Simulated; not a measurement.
**C2H5BFN: single point in a Gaussian basis in Python**

All numbers are computed with the Python package of the program. Level of theory: r2SCAN/STO-3G.

## Step 1: The system

Bond lengths: C1–C2 1.267 Å, C2–N3 1.432 Å, C2–B4 1.649 Å, B4–F5 1.408 Å, C1–H6 1.135 Å, C1–H7 1.093 Å, N3–H8 1.085 Å, N3–H9 1.019 Å, B4–H10 1.151 Å. Angles: C1–C2–N3 119.3°, C1–C2–B4 120.1°, N3–C2–B4 120.6°, C2–C1–H6 124.7°, C2–C1–H7 123.1°, H6–C1–H7 112.2°, C2–N3–H8 116.6°, C2–N3–H9 122.3°, H8–N3–H9 120.8°, C2–B4–F5 118.2°, C2–B4–H10 116.8°, F5–B4–H10 125.0°.

The script holds or builds the structure itself.

## Step 2: The script

The input, c2h5bfn.py:

```python
"""Electronic structure of the C2H5BFN molecule."""

import dft as az
from ase import Atoms
import numpy as np

atoms = Atoms(["C", "C", "N", "B", "F", "H", "H", "H", "H", "H"], positions=[
    (-0.9835, 0.9246, -0.031),
    (-0.1003, 0.0168, 0.0038),
    (-0.4893, -1.327, 0.3091),
    (1.4786, 0.3881, -0.2922),
    (2.4252, -0.6534, -0.2566),
    (-0.7822, 2.0125, -0.283),
    (-2.0423, 0.7344, 0.1618),
    (0.3051, -2.0639, 0.3566),
    (-1.4447, -1.5719, 0.5637),
    (1.7164, 1.4886, -0.5291),
])
c2h5bfn = az.Crystal.molecule_from_ase(atoms)

base = (
    c2h5bfn.calculation()
    .basis(gaussian="STO-3G")
    .functional("r2scan")  # level of theory
    .scf(lower_state_search="light")
    .forces()
)
print(base.to_yaml())
res = base.run(threads=1)
report = res.report

print("reference energy %16.6f eV" % report["reference_energy_ev"])
print("total energy     %16.6f eV" % report["free_energy_ev"])
print("occupied (up, down):", report["n_occupied"], " virtual:", report["n_virtual"], " frozen:", report["n_frozen"])

symbols = [site.symbol for site in c2h5bfn.cartesian_sites]
forces = np.array(report["forces_ev_ang"])
print("largest force", round(float(np.linalg.norm(forces, axis=1).max()), 4), "eV/A, rms", round(float(np.sqrt((forces ** 2).mean())), 4))

charges = report["charge_distribution"]
dipole = np.array(charges["dipole_moment_e_ang"]) * 4.803205
print("dipole (D): {:.3f} {:.3f} {:.3f}, length {:.3f}".format(*dipole, np.linalg.norm(dipole)))
print("atom  Mulliken   Lowdin")
for symbol, m, l in zip(symbols, charges["mulliken_charges_e"], charges["lowdin_charges_e"]):
    print(f"{symbol:4s} {m:9.3f} {l:8.3f}")
```

## Step 3: Running it

Run with:

```bash
> python c2h5bfn.py
```

What time and memory should one allow on 1 thread of Arm Neoverse V2, shared host?

About 2.6 s, with a peak of 0.18 GiB.
